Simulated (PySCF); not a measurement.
# C4H9BNP: a tour of settings

Aim: see how C4H9BNP (`N#CC1([BH2-][PH3+])CC1`) answers to the choice of functional, basis, grid and SCF options.

The runs use PySCF 2.14.0, with density-fitted response routines of our own; the level of theory stands in each step. All values are computed, except where a source is named. Atoms count from 0, in the outputs and in this text.

## (1) The molecule as given

16 atoms, charge 0, multiplicity 1; geometry from: GFN2-xTB.

Bonds of the start (Å): N0–C1 1.15, C1–C2 1.41, C2–B3 1.64, B3–P4 1.93, C2–C5 1.51, C5–C6 1.49, C6–C2 1.51, B3–H7 1.19, B3–H8 1.19, P4–H9 1.38, P4–H10 1.38, P4–H11 1.38, C5–H12 1.08, C5–H13 1.08, C6–H14 1.08, C6–H15 1.08.

## (2) NMR shieldings: PBE0/pcSseg-1

The job: settings as JSON, then the geometry in Å.

```
{"job": {"kind": "nmr", "xc": "PBE0", "basis": "pcSseg-1"}, "charge": 0, "multiplicity": 1}
N     -0.069105     1.261264     2.383687
C     -0.386278     0.684787     1.437644
C     -0.619301    -0.031358     0.244280
B      0.777324    -0.642072    -0.363553
P      2.218922     0.250455     0.565647
C     -1.734318     0.483163    -0.641698
C     -1.931474    -0.775905     0.129578
H      0.935137    -1.800350    -0.121844
H      0.945244    -0.381820    -1.515440
H      3.505127    -0.029800     0.137879
H      2.306356     1.627426     0.550581
H      2.414721     0.058654     1.916143
H     -2.272986     1.367393    -0.329931
H     -1.580291     0.415250    -1.708125
H     -1.909905    -1.715004    -0.402613
H     -2.606770    -0.763139     0.973837
```

Method: GIAO PBE0/pcSseg-1 NMR shielding, non-relativistic, gas phase.

Command:

```console
$ OMP_NUM_THREADS=1 python probes_run.py task.json out
```

This one command runs all jobs of the session in turn.

Standard output:

```text
coarse grid: 13696 points
cycle   1  E = -578.1608143512  dE =  9.765e-01  |g| = 4.796e-01  |ddm| = 3.613e+00
cycle   2  E = -578.0987895587  dE =  6.202e-02  |g| = 7.482e-01  |ddm| = 1.344e+00
cycle   3  E = -578.2184317661  dE = -1.196e-01  |g| = 1.869e-01  |ddm| = 7.651e-01
cycle   4  E = -578.2266350204  dE = -8.203e-03  |g| = 4.810e-02  |ddm| = 2.138e-01
cycle   5  E = -578.2271656391  dE = -5.306e-04  |g| = 1.284e-02  |ddm| = 5.773e-02
cycle   6  E = -578.2272042907  dE = -3.865e-05  |g| = 1.748e-03  |ddm| = 1.231e-02
cycle   7  E = -578.2272049808  dE = -6.902e-07  |g| = 5.349e-04  |ddm| = 2.141e-03
final grid: 127312 points
cycle   8  E = -578.2681282954  dE = -4.135e-05  |g| = 6.629e-03  |ddm| = 3.539e-02
cycle   9  E = -578.2681242591  dE =  4.036e-06  |g| = 7.728e-03  |ddm| = 1.487e-02
cycle  10  E = -578.2681399277  dE = -1.567e-05  |g| = 1.705e-03  |ddm| = 8.548e-03
cycle  11  E = -578.2681405188  dE = -5.911e-07  |g| = 5.330e-04  |ddm| = 1.732e-03
cycle  12  E = -578.2681405763  dE = -5.753e-08  |g| = 9.721e-05  |ddm| = 4.611e-04
cycle  13  E = -578.2681405785  dE = -2.164e-09  |g| = 1.701e-05  |ddm| = 1.200e-04
cycle  14  E = -578.2681405786  dE = -8.311e-11  |g| = 4.547e-06  |ddm| = 2.943e-05
converged SCF energy = -578.2681405786

GIAO shielding tensors (ppm)
atom      isotropic    diamagn.    paramagn.     s11        s22        s33       span
  0 N      -11.603     343.494    -355.097   -168.824   -155.915    289.931    458.756
  1 C       50.179     262.576    -212.397    -72.625    -67.007    290.168    362.793
  2 C      194.496     253.127     -58.631    169.865    177.344    236.279     66.414
  3 B      139.788     182.120     -42.332    127.159    132.649    159.557     32.398
  4 P      483.716     967.630    -483.914    450.737    469.314    531.098     80.361
  5 C      165.845     249.192     -83.347    128.277    174.619    194.638     66.361
  6 C      169.082     250.757     -81.674    135.814    175.706    195.728     59.914
  7 H       29.847      28.565       1.282     25.035     30.158     34.347      9.312
  8 H       30.254      28.914       1.339     25.607     30.307     34.847      9.240
  9 H       27.998      28.342      -0.344     23.696     23.959     36.338     12.642
 10 H       27.723      30.579      -2.856     23.302     25.207     34.661     11.359
 11 H       27.550      30.342      -2.792     22.968     25.348     34.334     11.366
 12 H       30.602      30.219       0.383     25.332     27.385     39.089     13.757
 13 H       30.960      30.599       0.361     25.327     27.976     39.577     14.251
 14 H       30.967      30.565       0.402     25.202     27.938     39.761     14.559
 15 H       30.532      30.203       0.329     25.126     27.296     39.174     14.048
```

Wall time 96 s (1 thread of Intel Xeon at 2.50GHz, shared host); peak memory 0.84 GiB.

The references, computed at this level on geometries of the same kind, shield at (ppm): 1H TMS 31.72, 13C TMS 186.9, 15N NH3 267.7, 31P H3PO4 318.4, 11B BF3·OEt2 100.1. Their shielding less the atom's gives the shift. The references are single molecules in the gas phase, so shifts against H2O, NH3, PH3, H3PO4 or CFCl3 are not on the usual liquid scales and can be off by tens of ppm. Atoms listed in one row are averaged.

```csv
atoms,environment,σ (ppm),δ (ppm),δ scaled to CDCl3
C1,nitrile carbon,50.2,136.7,131.5
"C5, C6",three-membered-ring carbon,167.5,19.5,17.1
C2,three-membered-ring carbon,194.5,-7.6,-9.3
"H9, H10, H11",hydrogen on a phosphorus bonded to B,27.76,3.96,–
"H7, H8","hydrogen on a boron bonded to C, P",30.05,1.67,–
"H12, H15",hydrogen on a three-membered-ring carbon,30.57,1.15,1.19
"H13, H14",hydrogen on a three-membered-ring carbon,30.96,0.75,0.82
N0,nitrile nitrogen,-11.6,279.3,–
B3,"boron bonded to C, P, 2 H",139.8,-39.7,–
P4,"phosphorus bonded to B, 3 H",483.7,-165.3,–
```

The scaled column applies a straight-line fit of computed shieldings to shifts measured in CDCl3 (root-mean-square error 0.16 ppm for H, 1.9 ppm for C).

The run also stored atomic charges by several schemes (e):

```csv
atoms,Mulliken,IAO,Hirshfeld,ESP fit
N0,-0.29,-0.32,-0.26,-0.58
C1,0.12,0.14,0.08,0.56
C2,-0.54,-0.13,-0.05,-0.31
B3,0.01,-0.45,-0.08,0.15
P4,0.05,0.59,0.32,0.10
"C5, C6",-0.13,-0.26,-0.07,-0.27
```

Mayer bond orders: N0–C1 2.99, C1–C2 1.04, C2–B3 0.73, B3–P4 0.75, C2–C5 0.93, C5–C6 0.99, C6–C2 0.93.

Ring of atoms C2, C5, C6: NICS(0) -45.4, NICS(1) -8.4, NICS(1)zz -22.0 ppm (means of both faces).

In rings of three or four atoms NICS is ruled by the nearby σ bonds, so it says little on aromaticity.

Orbitals, density, ELF and potential are computed afterwards from the orbital file.

Frontier orbitals at PBE0/pcSseg-1, with the share of their density that lies nearest to each atom:

```
orbital  energy (eV)                                   lies on
   HOMO        -7.73  C2 22 %; N0 18 %; C5, C6 about 10 % each
   LUMO         0.29     P4 26 %; H9, H10, H11 about 16 % each
```

ELF in a plane through or near 6 of the atoms.

Ten even steps from '0' (0.00) to '9' (1.00):
```
0000000000000000000000000000
0000000000000000000000000000
0000000000145420000000000000
0000000002789863100000000000
0000000004898774200000000000
0000000002783476410000000000
0000000100268746400000000000
0000002431047246400000000000
0000003764203798411210000000
0000123162552638467751000000
0001689185784872568862000000
0005999946926185114431000000
0003999843331231001110000000
0000599300257641000000000000
0000000000135530000000000000
0000000000012210000000000000
0000000000000000000000000000
0000000000000000000000000000
0000000000000000000000000000
0000000000000000000000000000
```
The map spans 12.0 Å across and 10.1 Å up, centred on the molecule. Atoms in the plane (x, y in Å): N0 (-0.5, 2.5), C1 (0.1, 1.4), C2 (0.6, 0.1), B3 (-0.6, -1.0), P4 (-2.3, -0.1), H9 (-3.4, -0.8).

log10 of the density (e/Å³) in the same plane.

Values, 10 rows by 14 columns:
```
-4.0 -4.0 -4.0 -4.0 -4.0 -4.0 -3.9 -4.0 -4.0 -4.0 -4.0 -4.0 -4.0 -4.0
-4.0 -4.0 -4.0 -4.0 -3.5 -2.1 -1.6 -1.9 -2.8 -4.0 -4.0 -4.0 -4.0 -4.0
-4.0 -4.0 -4.0 -3.4 -2.2 -0.8  0.4 -0.3 -1.5 -2.7 -3.8 -4.0 -4.0 -4.0
-4.0 -4.0 -2.9 -2.0 -1.6 -0.9  0.3  0.3 -0.8 -1.9 -2.3 -3.2 -4.0 -4.0
-4.0 -3.3 -2.1 -0.9 -0.2 -0.7 -0.5  0.3 -0.2 -0.6 -1.0 -2.3 -3.8 -4.0
-4.0 -2.9 -1.4 -0.3  1.5  0.0 -0.3  0.2  0.1  0.2 -0.5 -2.1 -3.6 -4.0
-4.0 -3.0 -1.5 -0.6 -0.8 -0.6  0.0 -0.6 -1.4 -1.1 -1.5 -2.7 -4.0 -4.0
-4.0 -3.9 -2.9 -2.4 -2.3 -1.6 -1.0 -1.4 -2.4 -2.6 -2.9 -3.9 -4.0 -4.0
-4.0 -4.0 -4.0 -4.0 -3.5 -2.8 -2.5 -2.8 -3.4 -4.0 -4.0 -4.0 -4.0 -4.0
-4.0 -4.0 -4.0 -4.0 -4.0 -4.0 -4.0 -4.0 -4.0 -4.0 -4.0 -4.0 -4.0 -4.0
```
The map spans 12.0 Å across and 10.1 Å up, centred on the molecule. Atoms in the plane (x, y in Å): N0 (-0.5, 2.5), C1 (0.1, 1.4), C2 (0.6, 0.1), B3 (-0.6, -1.0), P4 (-2.3, -0.1), H9 (-3.4, -0.8).

On the surface of density 0.002 e/bohr³ the electrostatic potential runs from -1.81 V near N0 to 1.53 V near H9.

## (3) Excited states and response: PBE0/def2-SVPD

Same as in step 2 but for these lines:

```diff
@@ -1,2 +1,2 @@
-{"job": {"kind": "nmr", "xc": "PBE0", "basis": "pcSseg-1"}, "charge": 0, "multiplicity": 1}
+{"job": {"kind": "uv", "xc": "PBE0", "basis": "def2-SVPD", "nstates": 6, "ntriplets": 2}, "charge": 0, "multiplicity": 1}
 N     -0.069105     1.261264     2.383687
```

Method: TDDFT PBE0/def2-SVPD, vertical, gas phase, core orbitals frozen in the response.

Standard output:

```text
coarse grid: 13696 points
cycle   1  E = -577.9147757732  dE =  9.239e-01  |g| = 4.597e-01  |ddm| = 6.042e+00
cycle   2  E = -577.8520765309  dE =  6.270e-02  |g| = 7.305e-01  |ddm| = 2.362e+00
cycle   3  E = -577.9703866389  dE = -1.183e-01  |g| = 1.767e-01  |ddm| = 1.416e+00
cycle   4  E = -577.9779356832  dE = -7.549e-03  |g| = 4.727e-02  |ddm| = 3.379e-01
cycle   5  E = -577.9784667728  dE = -5.311e-04  |g| = 1.274e-02  |ddm| = 1.198e-01
cycle   6  E = -577.9785069919  dE = -4.022e-05  |g| = 1.586e-03  |ddm| = 2.990e-02
cycle   7  E = -577.9785075981  dE = -6.062e-07  |g| = 4.662e-04  |ddm| = 5.489e-03
final grid: 127312 points
cycle   8  E = -578.0490350645  dE = -3.908e-05  |g| = 6.516e-03  |ddm| = 1.694e-01
cycle   9  E = -578.0490305626  dE =  4.502e-06  |g| = 7.694e-03  |ddm| = 3.181e-02
cycle  10  E = -578.0490467354  dE = -1.617e-05  |g| = 1.639e-03  |ddm| = 1.523e-02
cycle  11  E = -578.0490472988  dE = -5.634e-07  |g| = 5.323e-04  |ddm| = 3.384e-03
cycle  12  E = -578.0490473580  dE = -5.917e-08  |g| = 8.608e-05  |ddm| = 9.866e-04
cycle  13  E = -578.0490473598  dE = -1.822e-09  |g| = 1.883e-05  |ddm| = 2.836e-04
cycle  14  E = -578.0490473599  dE = -1.113e-10  |g| = 3.993e-06  |ddm| = 6.792e-05
converged SCF energy = -578.0490473599

Static polarisability (au): isotropic 89.539, principal 73.304 87.633 107.679

Singlet excitations
state   eV       nm        f      main configurations
  1   6.8237    181.7   0.00155   H->L+1 0.50, H->L 0.26, H->L+3 0.10
  2   6.9560    178.2   0.00227   H->L 0.56, H->L+3 0.17, H->L+5 0.11
  3   7.1141    174.3   0.02276   H->L+2 0.45, H->L+1 0.26, H->L 0.12
  4   7.1429    173.6   0.00615   H->L+2 0.31, H->L+3 0.26, H->L+1 0.19
  5   7.2718    170.5   0.00516   H-1->L 0.28, H-1->L+2 0.25, H-1->L+1 0.15
  6   7.3500    168.7   0.01143   H-1->L+2 0.28, H->L+4 0.20, H-1->L+1 0.15

Triplet excitations (Tamm-Dancoff, eV): 6.0116 6.4360
```

Wall time 2 min (1 thread of Intel Xeon at 2.50GHz, shared host); peak memory 0.88 GiB.

Frontier orbitals and where they lie:

| orbital | eV | atoms |
| --- | --- | --- |
| HOMO−3 | -9.21 | B3 25 %, N0 17 %, H7 16 % |
| HOMO−2 | -9.00 | B3 24 %, H8 16 %, P4 14 % |
| HOMO−1 | -8.24 | N0 18 %, C2 17 %, C6 16 % |
| HOMO | -7.77 | C2 20 %, N0 16 %, C5 13 % |
| LUMO | 0.19 | P4 32 %, H10 21 %, H11 17 % |
| LUMO+1 | 0.35 | P4 29 %, H9 22 %, B3 18 % |
| LUMO+2 | 0.42 | P4 39 %, H11 14 %, H10 12 % |

With each of the 6 states as a Gaussian band of 0.4 eV half-width at 1/e, the curve within the window shown has maxima at 173 nm (ε 1,800) L/(mol cm). Beyond the last state computed it falls off for lack of states. The curve at chosen wavelengths:

nm, ε (L/mol/cm) and a bar:
```
      162        558 #########
      163        697 ###########
      165       1008 #################
      166       1169 ###################
      168       1471 ########################
      169       1597 ##########################
      171       1773 #############################
      172       1815 ##############################
      174       1800 ##############################
      175       1746 #############################
      177       1564 ##########################
      178       1445 ########################
      180       1181 ###################
      181       1046 #################
      183        788 #############
      184        671 ###########
      186        470 ########
      187        387 ######
      189        254 ####
      190        203 ###
      192        126 ##
      193         98 #
      195         58 #
      196         44 
      198         25 
      199         19
```

Leading natural transition orbitals of singlet state 3: the hole lies on C2 21 %; N0 19 %; H7 12 %; the particle on H9, H11 about 16 % each; H10 11 %; P4 11 %.

Leading natural transition orbitals of singlet state 1: the hole lies on N0 23 %; C2 20 %; C5 12 %; the particle on P4 19 %; N0 19 %; C1 14 %.

Further results of this job:

```csv
property,computed
dipole moment (D),2.65
polarisability (Å³),13.27
HOMO–LUMO gap (eV),7.97
−ε(HOMO) (eV),7.77
```

[end of part 1 of 2]
